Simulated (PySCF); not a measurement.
# C₂H₃BO₂: spin-spin couplings and electronic excitations at several levels of theory

How much do the spin-spin couplings and electronic excitations of C₂H₃BO₂ (`C#CB(O)O`) depend on the level of theory, and what does each level cost?

Computed with PySCF 2.14.0, with density-fitted response routines of our own, on a single molecule in the gas phase. Atoms count from 0, in the outputs and in this text.

## 1. Starting geometry

8 atoms, charge 0, multiplicity 1; geometry from: GFN2-xTB. The atoms were then displaced at random by about 0.01 Å, so the start is not that level's minimum.

Bonds of the start (Å): C0–C1 1.23, C1–B2 1.55, B2–O3 1.34, B2–O4 1.35, C0–H5 1.03, O3–H6 0.98, O4–H7 0.94.

## 2. Geometry optimisation at PBE0-D3(BJ)/def2-SVP

Job settings and geometry (Å):

```
{"job": {"xc": "PBE0", "basis": "def2-SVP", "d3": "d3bj", "grid": 1, "shake": 0.01, "kind": "geom"}, "charge": 0, "multiplicity": 1}
C      2.295160     0.171720    -0.034910
C      1.072500     0.089360    -0.021810
B     -0.467680    -0.039600    -0.004750
O     -0.971670    -0.753990     1.005920
O     -1.153510     0.565880    -0.992790
H      3.318320     0.291430    -0.057940
H     -1.950020    -0.829930     1.018590
H     -2.087970     0.485990    -0.964770
```

On the command line:

```sh
$ OMP_NUM_THREADS=1 python probes_run.py task.json out
```

The driver reads the jobs from task.json and runs them one after another.

What it wrote:

```text
step   0  E = -252.88017031  max force = 0.060768
step   1  E = -252.88248477  max force = 0.020777
step   2  E = -252.88316855  max force = 0.008254
step   3  E = -252.88358074  max force = 0.010989
step   4  E = -252.88382253  max force = 0.002625
step   5  E = -252.88388936  max force = 0.001190
step   6  E = -252.88389925  max force = 0.000603
step   7  E = -252.88390253  max force = 0.000339
optimisation converged
```

Run time: 17 s. Hardware: 1 thread of Arm Neoverse V1, shared host; peak memory 0.35 GiB.

Along the way:

```
step  energy from step 0 (eV)  largest force component (eV/Å)
   0                   0.0000                          3.1248
   1                  -0.0630                          1.0684
   2                  -0.0816                          0.4244
   3                  -0.0928                          0.5651
   4                  -0.0994                          0.1350
   5                  -0.1012                          0.0612
   6                  -0.1015                          0.0310
   7                  -0.1016                          0.0174
```

Close pairs (by a distance rule), those that changed most:

```
 bond  before (Å)  after (Å)  change (Å)
C0–H5       1.030      1.075      +0.045
B2–O3       1.336      1.362      +0.025
O4–H7       0.938      0.962      +0.023
O3–H6       0.981      0.962      -0.020
B2–O4       1.347      1.361      +0.015
C0–C1       1.226      1.215      -0.010
C1–B2       1.546      1.541      -0.004
```

The next job starts from the end point, and lists it.

```
                         at the end point                 value
  point group (found at 0.08 Å tolerance)                   C2v
rotational constants (GHz, main isotopes)  10.240, 3.674, 2.704
                        dipole moment (D)                  2.65
```

## 3. J couplings: B3LYP/def2-TZVP

Job settings and geometry (Å):

```
{"job": {"kind": "j", "xc": "B3LYP", "basis": "def2-TZVP"}, "charge": 0, "multiplicity": 1}
C      2.284093     0.281482    -0.043173
C      1.078243     0.132581    -0.021032
B     -0.451040    -0.058859     0.004148
O     -0.980667    -0.782972     1.028277
O     -1.170719     0.507884    -1.002927
H      3.350814     0.415425    -0.064897
H     -1.936324    -0.886454     1.002978
H     -2.121391     0.371369    -0.954027
```

Method: B3LYP/def2-TZVP indirect spin-spin coupling, non-relativistic, gas phase.

What it wrote:

```text
coarse grid: 7296 points
cycle   1  E = -253.2955438635  dE =  7.006e-01  |g| = 1.003e+00  |ddm| = 3.076e+00
cycle   2  E = -253.0431188550  dE =  2.524e-01  |g| = 1.543e+00  |ddm| = 1.621e+00
cycle   3  E = -253.4703094892  dE = -4.272e-01  |g| = 1.764e-01  |ddm| = 1.118e+00
cycle   4  E = -253.4754183591  dE = -5.109e-03  |g| = 1.109e-01  |ddm| = 1.427e-01
cycle   5  E = -253.4782564925  dE = -2.838e-03  |g| = 3.027e-02  |ddm| = 6.518e-02
cycle   6  E = -253.4784814951  dE = -2.250e-04  |g| = 3.061e-03  |ddm| = 2.098e-02
cycle   7  E = -253.4784835515  dE = -2.056e-06  |g| = 6.727e-04  |ddm| = 2.495e-03
final grid: 72160 points
cycle   8  E = -253.4753950007  dE = -5.603e-05  |g| = 3.831e-03  |ddm| = 6.204e-02
cycle   9  E = -253.4753937753  dE =  1.225e-06  |g| = 4.555e-03  |ddm| = 5.211e-03
cycle  10  E = -253.4753977734  dE = -3.998e-06  |g| = 1.011e-03  |ddm| = 2.719e-03
cycle  11  E = -253.4753979206  dE = -1.472e-07  |g| = 5.988e-04  |ddm| = 8.154e-04
cycle  12  E = -253.4753980046  dE = -8.405e-08  |g| = 1.648e-04  |ddm| = 3.670e-04
cycle  13  E = -253.4753980105  dE = -5.920e-09  |g| = 1.750e-05  |ddm| = 9.897e-05
cycle  14  E = -253.4753980106  dE = -6.906e-11  |g| = 2.455e-06  |ddm| = 1.486e-05
converged SCF energy = -253.4753980106

Indirect spin-spin couplings (Hz)
  i      j    bonds     total        FC       PSO       DSO        SD
  0 C    1 C    1    175.742   157.888     6.788     0.047    11.019
  0 C    2 B    2     27.475    25.383     1.620    -0.122     0.593
  0 C    3 O    3     -3.373    -3.074    -0.083     0.039    -0.255
  0 C    4 O    3     -3.414    -3.119    -0.078     0.039    -0.255
  0 C    5 H    1    249.233   249.709    -1.334     0.383     0.475
  0 C    6 H    4      1.380     1.444     0.565    -0.526    -0.102
  0 C    7 H    4      1.400     1.464     0.565    -0.527    -0.102
  1 C    2 B    1    141.105   141.884    -1.362     0.337     0.247
  1 C    3 O    2    -21.861   -21.943     0.016    -0.007     0.073
  1 C    4 O    2    -21.971   -22.051     0.013    -0.007     0.074
  1 C    5 H    2     47.251    41.906     5.406    -1.179     1.118
  1 C    6 H    3      9.579     9.646     0.491    -0.635     0.077
  1 C    7 H    3      9.614     9.683     0.492    -0.636     0.076
  2 B    3 O    1    -10.231   -14.577     4.606    -0.131    -0.129
  2 B    4 O    1    -10.233   -14.579     4.604    -0.131    -0.128
  2 B    5 H    3      4.520     4.335     0.556    -0.466     0.095
  2 B    6 H    2     -3.207    -2.014    -0.182    -0.951    -0.061
  2 B    7 H    2     -3.177    -1.985    -0.176    -0.955    -0.060
  3 O    4 O    2     -3.759    -0.769    -3.198    -0.024     0.232
  3 O    5 H    4      0.776     0.703    -0.081     0.150     0.004
  3 O    6 H    1    -72.435   -59.276   -12.451    -0.355    -0.353
  3 O    7 H    3     -0.845    -1.948     0.770     0.080     0.253
  4 O    5 H    4      0.784     0.708    -0.079     0.150     0.005
  4 O    6 H    3     -0.852    -1.955     0.771     0.079     0.254
  4 O    7 H    1    -72.433   -59.276   -12.449    -0.355    -0.353
  5 H    6 H    5     -0.392    -0.110     1.283    -1.611     0.046
  5 H    7 H    5     -0.394    -0.111     1.284    -1.612     0.046
  6 H    7 H    4      0.400    -0.019    -1.848     2.082     0.186
```

Run time: 21 s. Hardware: 1 thread of Arm Neoverse V1, shared host; peak memory 0.73 GiB.

This basis has no tight s functions, so the Fermi-contact terms are rough.

Couplings of 1 Hz or more, nine at most for each number of bonds, with means over like pairs (isotopes 11B, 13C, 1H, 17O):

```
 pair  bonds  J (Hz)  Fermi contact (Hz)  dihedral (°)
C0–H5      1   249.2               249.7             –
C0–C1      1   175.7               157.9             –
C1–B2      1   141.1               141.9             –
O3–H6      1   -72.4               -59.3             –
B2–O3      1   -10.2               -14.6             –
C1–H5      2    47.3                41.9             –
C0–B2      2    27.5                25.4             –
C1–O3      2   -21.9               -22.0             –
O3–O4      2    -3.8                -0.8             –
B2–H6      2    -3.2                -2.0             –
C1–H6      3     9.6                 9.7          -179
B2–H5      3     4.5                 4.3             –
C0–O3      3    -3.4                -3.1             –
C0–H6      4     1.4                 1.5             –
```

Quadrupole couplings from the field gradients of the same density:

```
atom  isotope  eQq/h (MHz)     η
  O4      17O       -8.185  0.15
  O3      17O       -8.181  0.16
  B2      11B        3.082  0.25
```

## 4. J couplings: B3LYP/cc-pVTZ

Settings changed since step 3:

```diff
@@ -1,2 +1,2 @@
-{"job": {"kind": "j", "xc": "B3LYP", "basis": "def2-TZVP"}, "charge": 0, "multiplicity": 1}
+{"job": {"kind": "j", "xc": "B3LYP", "basis": "cc-pVTZ"}, "charge": 0, "multiplicity": 1}
 C      2.284093     0.281482    -0.043173
```

Level: B3LYP/cc-pVTZ indirect spin-spin coupling, non-relativistic, gas phase.

What it wrote:

```text
coarse grid: 7296 points
cycle   1  E = -253.2961619157  dE =  6.982e-01  |g| = 1.005e+00  |ddm| = 6.506e+00
cycle   2  E = -253.0581191237  dE =  2.380e-01  |g| = 1.526e+00  |ddm| = 2.994e+00
cycle   3  E = -253.4699306311  dE = -4.118e-01  |g| = 1.752e-01  |ddm| = 1.899e+00
cycle   4  E = -253.4752067797  dE = -5.276e-03  |g| = 1.050e-01  |ddm| = 3.315e-01
cycle   5  E = -253.4777364342  dE = -2.530e-03  |g| = 2.890e-02  |ddm| = 1.419e-01
cycle   6  E = -253.4779395263  dE = -2.031e-04  |g| = 2.850e-03  |ddm| = 4.417e-02
cycle   7  E = -253.4779412412  dE = -1.715e-06  |g| = 7.165e-04  |ddm| = 5.183e-03
final grid: 72160 points
cycle   8  E = -253.4685928946  dE = -6.382e-05  |g| = 4.420e-03  |ddm| = 8.984e-02
cycle   9  E = -253.4685911634  dE =  1.731e-06  |g| = 5.383e-03  |ddm| = 1.394e-02
cycle  10  E = -253.4685964546  dE = -5.291e-06  |g| = 9.768e-04  |ddm| = 7.488e-03
cycle  11  E = -253.4685965761  dE = -1.215e-07  |g| = 6.031e-04  |ddm| = 1.772e-03
cycle  12  E = -253.4685966578  dE = -8.171e-08  |g| = 1.996e-04  |ddm| = 8.507e-04
cycle  13  E = -253.4685966670  dE = -9.199e-09  |g| = 1.791e-05  |ddm| = 2.816e-04
cycle  14  E = -253.4685966670  dE = -7.026e-11  |g| = 2.244e-06  |ddm| = 2.572e-05
converged SCF energy = -253.4685966670

Indirect spin-spin couplings (Hz)
  i      j    bonds     total        FC       PSO       DSO        SD
  0 C    1 C    1    261.961   243.992     6.983     0.051    10.935
  0 C    2 B    2     27.643    25.548     1.628    -0.121     0.588
  0 C    3 O    3     -2.394    -2.101    -0.082     0.038    -0.250
  0 C    4 O    3     -2.429    -2.139    -0.077     0.038    -0.251
  0 C    5 H    1    250.370   250.629    -1.062     0.343     0.459
  0 C    6 H    4      1.326     1.370     0.583    -0.527    -0.100
  0 C    7 H    4      1.346     1.390     0.583    -0.528    -0.100
  1 C    2 B    1    120.602   121.394    -1.389     0.336     0.260
  1 C    3 O    2    -19.187   -19.270     0.018    -0.007     0.073
  1 C    4 O    2    -19.273   -19.355     0.014    -0.007     0.074
  1 C    5 H    2     48.053    42.725     5.412    -1.182     1.099
  1 C    6 H    3      8.864     8.906     0.521    -0.639     0.076
  1 C    7 H    3      8.894     8.937     0.522    -0.640     0.074
  2 B    3 O    1    -10.082   -14.570     4.768    -0.131    -0.149
  2 B    4 O    1    -10.105   -14.593     4.767    -0.131    -0.149
  2 B    5 H    3      4.120     3.903     0.595    -0.468     0.090
  2 B    6 H    2     -2.089    -0.918    -0.153    -0.962    -0.056
  2 B    7 H    2     -2.061    -0.892    -0.147    -0.966    -0.056
  3 O    4 O    2     -4.031    -1.050    -3.202    -0.024     0.245
  3 O    5 H    4      0.687     0.617    -0.085     0.151     0.004
  3 O    6 H    1    -61.430   -47.711   -12.812    -0.332    -0.576
  3 O    7 H    3     -0.451    -1.565     0.775     0.081     0.258
  4 O    5 H    4      0.694     0.622    -0.083     0.150     0.004
  4 O    6 H    3     -0.456    -1.570     0.776     0.080     0.259
  4 O    7 H    1    -61.453   -47.735   -12.810    -0.332    -0.576
  5 H    6 H    5     -0.298    -0.095     1.371    -1.619     0.046
  5 H    7 H    5     -0.299    -0.096     1.372    -1.620     0.045
  6 H    7 H    4      0.289    -0.042    -1.947     2.086     0.192
```

Run time: 24 s. Hardware: 1 thread of Arm Neoverse V1, shared host; peak memory 0.74 GiB.

The basis is not made for couplings: without tight functions at the nuclei these values are rough.

This run: J(C0,C1) 262.0 Hz, J(C0,H5) 250.4 Hz, J(C1,B2) 120.6 Hz (means over like pairs).

## 5. J couplings: B3LYP/6-31G*

Settings changed since step 4:

```diff
@@ -1,2 +1,2 @@
-{"job": {"kind": "j", "xc": "B3LYP", "basis": "cc-pVTZ"}, "charge": 0, "multiplicity": 1}
+{"job": {"kind": "j", "xc": "B3LYP", "basis": "6-31G*"}, "charge": 0, "multiplicity": 1}
 C      2.284093     0.281482    -0.043173
```

With the program's defaults for keys left out, this is: B3LYP/6-31G* indirect spin-spin coupling, non-relativistic, gas phase.

What it wrote:

```text
coarse grid: 7296 points
cycle   1  E = -253.2084854374  dE =  7.160e-01  |g| = 9.479e-01  |ddm| = 3.003e+00
cycle   2  E = -253.0304891435  dE =  1.780e-01  |g| = 1.354e+00  |ddm| = 1.863e+00
cycle   3  E = -253.3774767929  dE = -3.470e-01  |g| = 1.695e-01  |ddm| = 1.193e+00
cycle   4  E = -253.3831663324  dE = -5.690e-03  |g| = 9.248e-02  |ddm| = 1.998e-01
cycle   5  E = -253.3852557807  dE = -2.089e-03  |g| = 2.058e-02  |ddm| = 8.514e-02
cycle   6  E = -253.3853668897  dE = -1.111e-04  |g| = 2.559e-03  |ddm| = 1.950e-02
cycle   7  E = -253.3853685112  dE = -1.621e-06  |g| = 5.246e-04  |ddm| = 2.612e-03
final grid: 72160 points
cycle   8  E = -253.3438069978  dE = -1.819e-05  |g| = 3.962e-03  |ddm| = 2.257e-02
cycle   9  E = -253.3438054844  dE =  1.513e-06  |g| = 5.047e-03  |ddm| = 7.113e-03
cycle  10  E = -253.3438104999  dE = -5.015e-06  |g| = 8.376e-04  |ddm| = 3.826e-03
cycle  11  E = -253.3438106503  dE = -1.505e-07  |g| = 3.465e-04  |ddm| = 9.098e-04
cycle  12  E = -253.3438106785  dE = -2.815e-08  |g| = 1.128e-04  |ddm| = 3.325e-04
cycle  13  E = -253.3438106816  dE = -3.071e-09  |g| = 1.050e-05  |ddm| = 9.970e-05
cycle  14  E = -253.3438106816  dE = -2.342e-11  |g| = 4.026e-06  |ddm| = 1.390e-05
converged SCF energy = -253.3438106816

Indirect spin-spin couplings (Hz)
  i      j    bonds     total        FC       PSO       DSO        SD
  0 C    1 C    1    163.791   149.965     4.351     0.060     9.415
  0 C    2 B    2     24.321    22.565     1.390    -0.121     0.488
  0 C    3 O    3     -3.523    -3.322    -0.024     0.039    -0.216
  0 C    4 O    3     -3.569    -3.372    -0.020     0.039    -0.217
  0 C    5 H    1    233.449   233.680    -1.505     0.474     0.799
  0 C    6 H    4      1.438     1.617     0.452    -0.524    -0.107
  0 C    7 H    4      1.462     1.642     0.452    -0.525    -0.107
  1 C    2 B    1    150.495   151.154    -1.206     0.342     0.205
  1 C    3 O    2    -15.455   -15.524     0.003    -0.007     0.074
  1 C    4 O    2    -15.523   -15.590    -0.000    -0.007     0.075
  1 C    5 H    2     32.350    29.454     3.745    -1.162     0.312
  1 C    6 H    3      7.463     7.647     0.365    -0.629     0.080
  1 C    7 H    3      7.492     7.677     0.366    -0.630     0.079
  2 B    3 O    1    -16.667   -20.456     4.036    -0.139    -0.108
  2 B    4 O    1    -16.660   -20.449     4.036    -0.139    -0.108
  2 B    5 H    3      3.573     3.508     0.437    -0.462     0.090
  2 B    6 H    2     -2.581    -1.263    -0.334    -0.932    -0.052
  2 B    7 H    2     -2.547    -1.230    -0.329    -0.936    -0.052
  3 O    4 O    2     -2.053     0.620    -2.843    -0.022     0.192
  3 O    5 H    4      0.836     0.695    -0.023     0.150     0.013
  3 O    6 H    1    -76.939   -65.018   -11.386    -0.462    -0.074
  3 O    7 H    3     -0.432    -1.521     0.781     0.068     0.239
  4 O    5 H    4      0.844     0.702    -0.021     0.150     0.013
  4 O    6 H    3     -0.439    -1.528     0.783     0.067     0.239
  4 O    7 H    1    -76.930   -65.012   -11.384    -0.462    -0.073
  5 H    6 H    5     -0.758    -0.139     0.927    -1.598     0.052
  5 H    7 H    5     -0.760    -0.141     0.928    -1.599     0.052
  6 H    7 H    4      0.658     0.022    -1.663     2.097     0.203
```

Run time: 7 s. Hardware: 1 thread of Arm Neoverse V1, shared host; peak memory 0.46 GiB.

The basis is not made for couplings: without tight functions at the nuclei these values are rough.

Key values: J(C0,H5) 233.4 Hz, J(C0,C1) 163.8 Hz, J(C1,B2) 150.5 Hz (means over like pairs).

## 6. Excited states and response: HF/def2-SVPD

Settings changed since step 5:

```diff
@@ -1,2 +1,2 @@
-{"job": {"kind": "j", "xc": "B3LYP", "basis": "6-31G*"}, "charge": 0, "multiplicity": 1}
+{"job": {"kind": "uv", "xc": "HF", "basis": "def2-SVPD", "ip": true}, "charge": 0, "multiplicity": 1}
 C      2.284093     0.281482    -0.043173
```

Level: TDDFT HF/def2-SVPD, vertical, gas phase, core orbitals frozen in the response.

What it wrote:

```text
final grid: 72160 points
cycle   1  E = -251.6694771437  dE =  8.039e-01  |g| = 6.484e-01  |ddm| = 5.115e+00
cycle   2  E = -251.7518355443  dE = -8.236e-02  |g| = 3.225e-01  |ddm| = 1.337e+00
cycle   3  E = -251.7711372142  dE = -1.930e-02  |g| = 6.466e-02  |ddm| = 6.115e-01
cycle   4  E = -251.7723785257  dE = -1.241e-03  |g| = 1.494e-02  |ddm| = 3.409e-01
cycle   5  E = -251.7724454628  dE = -6.694e-05  |g| = 6.387e-03  |ddm| = 6.378e-02
cycle   6  E = -251.7724590682  dE = -1.361e-05  |g| = 1.953e-03  |ddm| = 1.702e-02
cycle   7  E = -251.7724621269  dE = -3.059e-06  |g| = 8.087e-04  |ddm| = 5.079e-03
cycle   8  E = -251.7724632808  dE = -1.154e-06  |g| = 4.076e-04  |ddm| = 2.799e-03
cycle   9  E = -251.7724636373  dE = -3.565e-07  |g| = 1.438e-04  |ddm| = 1.787e-03
cycle  10  E = -251.7724636727  dE = -3.542e-08  |g| = 3.391e-05  |ddm| = 6.629e-04
cycle  11  E = -251.7724636737  dE = -1.026e-09  |g| = 6.394e-06  |ddm| = 1.778e-04
cycle  12  E = -251.7724636737  dE = -2.251e-11  |g| = 2.456e-06  |ddm| = 2.697e-05
converged SCF energy = -251.7724636737

Static polarisability (au): isotropic 41.013, principal 29.748 35.026 58.266

Singlet excitations
state   eV       nm        f      main configurations
  1   5.2183    237.6   0.00000   H->L+3 0.84
  2   6.0245    205.8   0.01512   H-1->L+3 0.54, H->L+7 0.31
  3   6.3449    195.4   0.00000   H-1->L+7 0.76, H-1->L+2 0.09
  4   8.3883    147.8   0.07481   H->L 0.47, H->L+1 0.44
  5   8.4383    146.9   0.05828   H-1->L 0.58, H-1->L+1 0.33
  6   9.1632    135.3   0.00462   H->L+1 0.37, H->L 0.31, H->L+4 0.26
  7   9.2164    134.5   0.03586   H-1->L+1 0.53, H-1->L 0.26, H-1->L+4 0.14
  8   9.4688    130.9   0.00001   H-2->L 0.67
  9   9.8180    126.3   0.04496   H->L+4 0.38, H->L+8 0.25, H->L 0.18
 10   9.8303    126.1   1.18505   H->L+7 0.43, H-1->L+3 0.39, H->L+2 0.09

Triplet excitations (Tamm-Dancoff, eV): 4.1472 4.8771 5.1471 6.1116
Vertical ionisation energy (delta-SCF) = 9.2822 eV
```

Wall time 6.1 s (1 thread of Arm Neoverse V1, shared host); peak memory 0.47 GiB.

The orbitals next to the gap, with their largest atomic shares:

```
orbital      eV                      atoms
 HOMO−3  -15.00   O4 43 %, O3 43 %, B2 7 %
 HOMO−2  -14.22   O4 43 %, O3 43 %, B2 8 %
 HOMO−1  -10.89   C1 45 %, C0 42 %, B2 6 %
   HOMO  -10.84   C0 46 %, C1 44 %, H5 4 %
   LUMO    1.35  B2 54 %, O4 14 %, O3 14 %
 LUMO+1    2.86  C0 42 %, H5 14 %, B2 11 %
 LUMO+2    3.25  O4 34 %, O3 34 %, H7 12 %
```

With each of the 10 states as a Gaussian band of 0.4 eV half-width at 1/e, the curve within the window shown has maxima at 205 nm (ε 610), 147 nm (ε 5,400), 126 nm (ε 50,000) L/(mol cm). Beyond the last state computed it falls off for lack of states. The curve at chosen wavelengths:

nm, ε (L/mol/cm) and a bar:
```
      122      28338 ####################
      128      41782 ##############################
      134       6811 #####
      140       2553 ##
      145       5018 ####
      151       3974 ###
      157        924 #
      163         81 
      169          3 
      175          1 
      180          7 
      186         52 
      192        203 
      198        446 
      204        606 
      210        550 
      215        391 
      221        199 
      227         79 
      233         26 
      239          7 
      245          2 
      250          0 
      256          0 
      262          0 
      268          0
```

Further results of this job:

```
           property  computed
  dipole moment (D)      2.36
polarisability (Å³)      6.08
 HOMO–LUMO gap (eV)     12.19
      −ε(HOMO) (eV)     10.84
```

(Part 1 of 2 ends here.)
